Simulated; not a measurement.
# Co started on a Hf site in orthorhombic Pca2_1 HfO2, 96 atoms, charge +1, part 2 of 2

unnamed code, PAW. The steps go on from the part before.

### 3 HSE06 single point

The input, in.yaml:

```yaml
crystal:
  lattice:
    - [10.456577, 0.000000, 0.000000]
    - [0.000000, 10.034553, 0.000000]
    - [0.000000, 0.000000, 10.083143]
  atoms:
    - { symbol: Hf, position: [0.016942, 0.132528, 0.125935] }
    - { symbol: Hf, position: [0.015958, 0.133596, 0.622950] }
    - { symbol: Hf, position: [0.016388, 0.634152, 0.124580] }
    - { symbol: Hf, position: [0.014032, 0.633330, 0.624871] }
    - { symbol: Hf, position: [0.514152, 0.128125, 0.126717] }
    - { symbol: Hf, position: [0.516163, 0.134697, 0.624870] }
    - { symbol: Hf, position: [0.516944, 0.634558, 0.122068] }
    - { symbol: Hf, position: [0.487073, 0.367895, 0.371153] }
    - { symbol: Hf, position: [0.484262, 0.361732, 0.877944] }
    - { symbol: Hf, position: [0.477242, 0.864635, 0.376056] }
    - { symbol: Hf, position: [0.485034, 0.860050, 0.866551] }
    - { symbol: Hf, position: [0.982112, 0.366449, 0.374005] }
    - { symbol: Hf, position: [0.984844, 0.364334, 0.877197] }
    - { symbol: Hf, position: [0.981744, 0.867230, 0.373718] }
    - { symbol: Hf, position: [0.986476, 0.865896, 0.875251] }
    - { symbol: Hf, position: [0.266207, 0.367173, 0.125965] }
    - { symbol: Hf, position: [0.261059, 0.370307, 0.630380] }
    - { symbol: Hf, position: [0.268248, 0.865188, 0.119926] }
    - { symbol: Hf, position: [0.263887, 0.866304, 0.621450] }
    - { symbol: Hf, position: [0.765990, 0.365249, 0.125278] }
    - { symbol: Hf, position: [0.767443, 0.363107, 0.628031] }
    - { symbol: Hf, position: [0.766713, 0.865259, 0.125369] }
    - { symbol: Hf, position: [0.765355, 0.868764, 0.626598] }
    - { symbol: Hf, position: [0.235177, 0.135907, 0.375830] }
    - { symbol: Hf, position: [0.234907, 0.129365, 0.875000] }
    - { symbol: Hf, position: [0.231005, 0.635977, 0.371534] }
    - { symbol: Hf, position: [0.235728, 0.631970, 0.871417] }
    - { symbol: Hf, position: [0.732542, 0.133202, 0.373358] }
    - { symbol: Hf, position: [0.733578, 0.131232, 0.877385] }
    - { symbol: Hf, position: [0.729455, 0.633459, 0.378557] }
    - { symbol: Hf, position: [0.738804, 0.631863, 0.875650] }
    - { symbol: Co, position: [0.540698, 0.624864, 0.642767] }
    - { symbol: O, position: [0.182244, 0.033501, 0.052462] }
    - { symbol: O, position: [0.183314, 0.037349, 0.552624] }
    - { symbol: O, position: [0.184047, 0.535026, 0.052981] }
    - { symbol: O, position: [0.184750, 0.536125, 0.553455] }
    - { symbol: O, position: [0.683460, 0.034148, 0.056101] }
    - { symbol: O, position: [0.680738, 0.032282, 0.550282] }
    - { symbol: O, position: [0.682072, 0.532249, 0.050126] }
    - { symbol: O, position: [0.683868, 0.539414, 0.568186] }
    - { symbol: O, position: [0.318813, 0.466677, 0.307713] }
    - { symbol: O, position: [0.319302, 0.461798, 0.806398] }
    - { symbol: O, position: [0.318048, 0.970744, 0.294954] }
    - { symbol: O, position: [0.318269, 0.958639, 0.804373] }
    - { symbol: O, position: [0.812490, 0.464628, 0.307273] }
    - { symbol: O, position: [0.818329, 0.462766, 0.806758] }
    - { symbol: O, position: [0.816740, 0.966819, 0.302862] }
    - { symbol: O, position: [0.815745, 0.961233, 0.805993] }
    - { symbol: O, position: [0.434053, 0.464701, 0.054988] }
    - { symbol: O, position: [0.445065, 0.503661, 0.564130] }
    - { symbol: O, position: [0.434036, 0.963050, 0.047683] }
    - { symbol: O, position: [0.428583, 0.974883, 0.549115] }
    - { symbol: O, position: [0.933024, 0.464221, 0.055845] }
    - { symbol: O, position: [0.929091, 0.466931, 0.552628] }
    - { symbol: O, position: [0.933918, 0.963537, 0.054733] }
    - { symbol: O, position: [0.931631, 0.965676, 0.555532] }
    - { symbol: O, position: [0.067410, 0.037300, 0.306797] }
    - { symbol: O, position: [0.067604, 0.033769, 0.802590] }
    - { symbol: O, position: [0.064158, 0.534491, 0.302742] }
    - { symbol: O, position: [0.069258, 0.530817, 0.801824] }
    - { symbol: O, position: [0.565627, 0.035818, 0.305659] }
    - { symbol: O, position: [0.569997, 0.029493, 0.798751] }
    - { symbol: O, position: [0.567035, 0.535397, 0.301128] }
    - { symbol: O, position: [0.566168, 0.535317, 0.802089] }
    - { symbol: O, position: [0.384736, 0.232506, 0.251957] }
    - { symbol: O, position: [0.384356, 0.227754, 0.752330] }
    - { symbol: O, position: [0.382624, 0.730075, 0.242298] }
    - { symbol: O, position: [0.395903, 0.723073, 0.732206] }
    - { symbol: O, position: [0.882848, 0.230908, 0.250257] }
    - { symbol: O, position: [0.883966, 0.228712, 0.751403] }
    - { symbol: O, position: [0.881548, 0.728916, 0.251484] }
    - { symbol: O, position: [0.886263, 0.729842, 0.751554] }
    - { symbol: O, position: [0.134338, 0.269906, 0.251235] }
    - { symbol: O, position: [0.134969, 0.268213, 0.750807] }
    - { symbol: O, position: [0.131951, 0.772732, 0.248331] }
    - { symbol: O, position: [0.136712, 0.766840, 0.749330] }
    - { symbol: O, position: [0.632091, 0.271070, 0.251814] }
    - { symbol: O, position: [0.634030, 0.268381, 0.753735] }
    - { symbol: O, position: [0.632713, 0.772110, 0.255241] }
    - { symbol: O, position: [0.635217, 0.758698, 0.746237] }
    - { symbol: O, position: [0.114487, 0.272261, 0.501556] }
    - { symbol: O, position: [0.117449, 0.268208, 0.001029] }
    - { symbol: O, position: [0.105247, 0.767631, 0.500695] }
    - { symbol: O, position: [0.118683, 0.767939, 0.998132] }
    - { symbol: O, position: [0.615745, 0.274529, 0.503475] }
    - { symbol: O, position: [0.615679, 0.265970, 0.002799] }
    - { symbol: O, position: [0.596967, 0.751066, 0.508413] }
    - { symbol: O, position: [0.619368, 0.769887, 0.998694] }
    - { symbol: O, position: [0.367084, 0.250152, 0.503656] }
    - { symbol: O, position: [0.365812, 0.230201, 0.001533] }
    - { symbol: O, position: [0.344469, 0.752767, 0.482182] }
    - { symbol: O, position: [0.369394, 0.728074, 0.991549] }
    - { symbol: O, position: [0.865218, 0.229338, 0.501047] }
    - { symbol: O, position: [0.866612, 0.229055, 0.001239] }
    - { symbol: O, position: [0.857799, 0.734616, 0.501464] }
    - { symbol: O, position: [0.868333, 0.728951, 0.001017] }
  symmetry: { detect: false }
kpoints:
  mp_grid: { grid: [1, 1, 1], shift: [0.25, 0.25, 0.25] }
hamiltonian:
  xc: hse06
total_charge: 1
scf:
  occupations: { method: fermi_dirac, width: 0.01 }
output:
  forces: true
  eigenvalues: true
  populations: true
  charged_corrections: { epsilon: 28 }
  eigenstates: { kpoints: [[0.25, 0.25, 0.25]], e_range: [-6.0, 6.0], localisation: true }
```

The run is started by

```bash
$ dft run in.yaml --threads 8 --pin off --max-ram 118750MiB --runs-dir r --events-out ev --progress --plain --backend cuda --devices 0, --max-vram 170GiB
```

The program printed:

```text
Pseudopotentials: kind: paw
Functional definition: HSE06
  parameter a = 0.25
  parameter omega = 0.11/bohr
  exchange = pbe_x - a*pbe_x_sr(omega) + a*exact_x_sr(omega)
  correlation = pbe_c
Crystal: 96 atoms, lattice volume = 1057.995 Å³
Basis set: ecut = 420 eV, 20751 PW (Γ), exchange–correlation on 144×144×144 points (8 copies of the dense FFT grid, shifted against one another)
Bands: 724, of which v1, the nominal top of the filled ones, is band 603 counted from 1 (602 counted from 0)
Symmetry: 1 space group operations
k-points: 1
Non-local potential: Hf, projectors of the file, l = 0: 3, l = 1: 2, l = 2: 2, l = 3: 3
Non-local potential: Co, projectors of the file, l = 0: 3, l = 1: 2, l = 2: 3, l = 3: 1
Non-local potential: O, projectors of the file, l = 0: 2, l = 1: 2, l = 2: 1
PAW form: soft (Blöchl's): semilocal exchange-correlation on the pseudo side does not see the compensation charge
PAW frozen core: Hf, regenerated for the run's functional, and the local potential with it (the file was generated under x = pbe(κ = 0.804, μ = 0.2195149727645171), c = pbe(β = 0.06672455060314922))
PAW frozen core: Co, regenerated for the run's functional, and the local potential with it (the file was generated under x = pbe(κ = 0.804, μ = 0.2195149727645171), c = pbe(β = 0.06672455060314922))
PAW frozen core: O, regenerated for the run's functional, and the local potential with it (the file was generated under x = pbe(κ = 0.804, μ = 0.2195149727645171), c = pbe(β = 0.06672455060314922))
PAW one-centre angular grid: Hf, 590 points (default); XC on 64 Gauss nodes
PAW one-centre angular grid: Co, 590 points (default); XC on 64 Gauss nodes
PAW one-centre angular grid: O, 110 points (default); XC on 96 Gauss nodes
Initial density: superposition of atomic densities (neutral atoms scaled as one to the charged cell's electrons: chi_scale 0, normalization atom), corrected by the library's trained network
Initial wavefunctions: pseudopotential atomic-orbital guess
Functional: x = pbe(κ = 0.804, μ = 0.2195149727645171), c = pbe(β = 0.06672455060314922), warm-up for x = pbe(κ = 0.804, μ = 0.2195149727645171) + 0.25 (exact − pbe) at short range (hse, ω = 0.20786987370883472 Å⁻¹), c = pbe(β = 0.06672455060314922); HSE06 as pw.x's `hse` composes it (authors' and Libxc's form: `xc: wpbeh`)
SCF iter   1: F=—  HF=-528982.953500 eV  |F-HF|=—  |Δ(HF+E_count)|=         —  Δρ=3.43e-2  dr2=1.52e1  ethr=1.77e-3  ⟨swp⟩=6.0  Hψ=2838  notcnv=0
preconditioner: auto → none  [insulator: Δε(μ)=0.278 eV  Ē_g=17.995 eV  σ=0.010 eV  W_gap=1.00  n_scr=396 (ndim 8)  ℏωp=38.5 eV  f_vac=0.040  D(μ)=0.00/eV (n_scr^D=0)]
SCF iter   2: F=—  HF=-529013.720141 eV  |F-HF|=—  |Δ(HF+E_count)|=    3.08e1  Δρ=1.50e-1  dr2=3.30e2  ethr=1.26e-3  ⟨swp⟩=9.0  Hψ=2119  notcnv=0  recentre
SCF iter   3: F=—  HF=-528981.638771 eV  |F-HF|=—  |Δ(HF+E_count)|=    3.21e1  Δρ=1.81e-2  dr2=5.12e0  ethr=1.26e-3  ⟨swp⟩=15.0  Hψ=2003  notcnv=0  defer=11
[... 7 lines left out ...]
[... 10 lines left out ...]
Initial density: handed on by an earlier stage of this run
Initial wavefunctions: those handed on with the density
Functional: x = pbe(κ = 0.804, μ = 0.2195149727645171) + 0.25 (exact − pbe) at short range (hse, ω = 0.20786987370883472 Å⁻¹), c = pbe(β = 0.06672455060314922); HSE06 as pw.x's `hse` composes it (authors' and Libxc's form: `xc: wpbeh`)
[... 1 line left out ...]
Frozen-core exchange: fock
[... from here the SCF cycle lines were not kept, up to the last twenty ...]
[... 1 line left out ...]
hybrid outer 1: dexx = +6.752e-1 eV, tail = 1.08e0 eV
[... 1 line left out ...]
hybrid outer 2: dexx = +2.182e-2 eV, tail = 3.64e-3 eV, Δε = 3.16e-1 eV (about 3.19e-2 eV left of the loop's levels), ΔF = 2.57e-1 eV/Å (tail 1.05e-1)
[... 1 line left out ...]
[... 2 lines left out ...]
hybrid outer 3: dexx = +2.350e-1 eV, tail = inf eV, Δε = 1.09e-1 eV (about 2.47e-1 eV left of the loop's levels), ΔF = 1.19e-1 eV/Å (tail inf)
[... 1 line left out ...]
[... 1 line left out ...]
[... 6 lines left out ...]
SCF iter  10: F=—  HF=-528983.164505 eV  |F-HF|=—  |Δ(HF+E_count)|=    0.00e0  Δρ=6.44e-8  dr2=5.75e-11  ethr=2.60e-11 (applied; sched 1.00e-12)  ⟨swp⟩=2.0  Hψ=1327  notcnv=0
SCF iter  11: F=-528983.164505 eV  HF=-528983.164505 eV  |F-HF|=0.00e0  |Δ(HF+E_count)|=  1.16e-10  Δρ=3.96e-8  dr2=2.25e-11  ethr=2.60e-11 (applied; sched 1.00e-12)  ⟨swp⟩=2.0  Hψ=1327  notcnv=0
SCF 7 converged in 11 iterations: F = -528983.164505 eV  dr2 = 2.25e-11
  Residual-converged pass: ⟨swp⟩=4.0  Hψ=2111  notcnv=0  max |occ|·‖R‖ = 8.0e-9 eV (tolerance 1.0e-8 eV)  dr2=2.23e-11  dr2_onsite=2.22e-12  max |Δocc| = 0.0e0
hybrid outer 6: dexx = +4.736e-8 eV, tail = 6.15e-9 eV, Δε = 1.30e-4 eV (about 2.59e-4 eV left of the loop's levels), ΔF = 4.82e-4 eV/Å (tail 1.47e-3)
[... 6 lines left out ...]
SCF 8 converged in 6 iterations: F = -528983.164505 eV  dr2 = 2.30e-11
  Residual-converged pass: ⟨swp⟩=5.0  Hψ=2072  notcnv=0  max |occ|·‖R‖ = 7.0e-9 eV (tolerance 1.0e-8 eV)  dr2=2.35e-11  dr2_onsite=3.09e-12  max |Δocc| = 0.0e0
hybrid outer 7: dexx = +1.641e-9 eV, tail = 1.21e-9 eV, Δε = 5.38e-6 eV (about 2.92e-5 eV left of the loop's levels), ΔF = 2.92e-5 eV/Å (tail 5.36e-4)
at 7 of the mixer's solves, all of them in the SCFs whose states led to this one, it left a direction of its history that read negative out of its fit and stepped the other way along it
NSCF: frozen V_eff on 1 k-points
hybrid SCF converged: 7 outer / 117 inner (+28 warm-up), last move |dexx| = 1.64e-9 eV, tail = 1.21e-9 eV
Free energy (F): -528983.164505 eV
Harris-Foulkes:  -528983.164505 eV  (|F-HF|=1.16e-10)
Internal energy: -528983.164505 eV  (E = F + TS)
E sigma→0 (E₀):  -528983.164505 eV
Fermi energy:    14.109369 eV
--- Per-component energies (eV) ---
  E_band       = -2476.180232
  E_kinetic    = 24686.814417
  E_local      = -186356.032853  (includes V_loc(G=0)·N_el)
  E_nonlocal   = -35555.025356
  E_hartree    = 85150.611653
  E_xc         = -11235.844091
  E_vxc        = -11446.088298  (∫ρ·V_xc dr)
  E_exx        = -4911.997375  (= α·E_x^exact, valence–valence)
  E_paw        = -223972.374072  (= ΣΔE_a)
  E_vpaw       = 45716.766162  (= ΣTr[D̂ρ^β])
  E_aug_tail   = 0.156952  (compensation charges beyond the density's cutoff)
  E_ewald      = -176823.269918
  E_core_change = 33.796138  (= ΣΔE_core)
  E_smearing   = -0.000000  (= −TS)
  E_closure    = 0.000000  (closes the sum)
  E_deformation_potential = 24.147318  (in the stress; not in F)
  Σ components = -528983.164505   (vs F -528983.164505, Δ=0.00e0)
--- Forces (eV/Å), atoms counted from 1 ---
  atom   1  Hf    -0.00362580    -0.06618564     0.08139340
  atom   2  Hf     0.00142783    -0.07310762     0.08951332
[... 5 atoms left out ...]
  atom   8  Hf     0.06656048    -0.13914791    -0.31181284
[... 8 atoms left out ...]
  atom  17  Hf    -0.37975602    -0.13434289     0.20617907
[... 14 atoms left out ...]
  atom  32  Co    -0.51771339    -0.34015223    -0.47945284
[... 7 atoms left out ...]
  atom  40  O     -0.28879232     0.10169519     0.12108459
[... 1 atom left out ...]
  atom  42  O      0.04901169    -0.04762996    -0.09548316
[... 7 atoms left out ...]
  atom  50  O      0.71578840     0.88285753     0.61832054
[... 13 atoms left out ...]
  atom  64  O      0.10307490     0.36066150    -0.37335492
[... 3 atoms left out ...]
  atom  68  O      0.17917460    -0.11474123    -0.08066061
[... 11 atoms left out ...]
  atom  80  O     -0.14706458    -0.28497428    -0.23655288
[... 6 atoms left out ...]
  atom  87  O      0.05041839    -0.26086687     0.45320236
[... 3 atoms left out ...]
  atom  91  O      0.05065505    -0.04693388    -0.08194465
[... 5 atoms left out ...]
  max |Σ_I F_I| component: 4.43e-5 eV/Å
--- Charged-cell corrections in eV (Makov–Payne, q = +1.000 e, ε = 28.000) ---
  F (periodic)     = -528983.164505  (uncorrected; the corrections below are reported, never added to it)
  E_corr1          = +0.071562  (monopole, q²α_M/2εL)
  F Makov-Payne    = -528983.092943  (F + E_corr1; no measured alignment; for a localised charge, not one spread in a band: unchecked)
--- Band table (eV) ---
[... 1 line left out ...]
--- Löwdin populations: 96 sites ---
  site symbol       q [e]
     0     Hf     24.4214
     1     Hf     24.4346
[... 29 atoms left out ...]
    31     Co     15.5722
[... 7 atoms left out ...]
    39      O      6.7003
[... 1 atom left out ...]
    41      O      6.6975
[... 7 atoms left out ...]
    49      O      6.5233
[... 13 atoms left out ...]
    63      O      6.6724
[... 3 atoms left out ...]
    67      O      6.7356
[... 11 atoms left out ...]
    79      O      6.6961
[... 6 atoms left out ...]
    86      O      6.6808
[... 3 atoms left out ...]
    90      O      6.6645
[... 5 atoms left out ...]
  spilling = 0.002777 (of n_electrons = 1206.000000)
```

Run time: 82 s. Hardware: 1 × NVIDIA GB200 with 8 threads of Arm Neoverse-V2, shared host; peak host memory 5 GiB.

Spacing of the frontier levels at the single k point (¼, ¼, ¼): 0.81 eV (13.703 to 14.515 eV).

The states next to the gap (eigenstates.tsv), from the top filled level:

| level (eV) | spin | filling | atoms sharing it | main element | its share | largest atom |
| --- | --- | --- | --- | --- | --- | --- |
| -0.26 | both | 2.00 | 39.6 | O | 0.95 | – |
| -0.24 | both | 2.00 | 30.6 | O | 0.96 | – |
| -0.21 | both | 2.00 | 27.9 | O | 0.95 | – |
| -0.17 | both | 2.00 | 27.8 | O | 0.95 | – |
| -0.12 | both | 2.00 | 38.2 | O | 0.95 | – |
| -0.09 | both | 2.00 | 20.0 | O | 0.96 | O45 (0.11) |
| 0.00 | both | 2.00 | 15.4 | O | 0.97 | O43 (0.15) |
| 0.81 | both | 0.00 | 3.8 | O | 0.56 | Co32 (0.42) |

On these atoms HSE06 leaves forces up to 1.29 eV/Å (on O50), as they were relaxed at another level of theory (and may have been on other k points).

### 4 What came out

The summary covers parts 1 to 2.

```
             level        time  top filled to lowest empty (eV)
PBEsol, relaxation  15 s (GPU)                             none
             HSE06  82 s (GPU)                             0.81
```

| quantity | value |
| --- | --- |
| relaxation | 13 recorded steps, 2.01 eV gained |
| largest shift | 0.41 Å (O50) |

**Reading.** The relaxation lowers the energy by 2.01 eV; the largest shift is 0.41 Å (O50). PBEsol leaves levels partly filled (a spacing under the smearing width does that too), while HSE06 opens a spacing of 0.81 eV.

No run allows spin polarisation, though the cell holds Co.
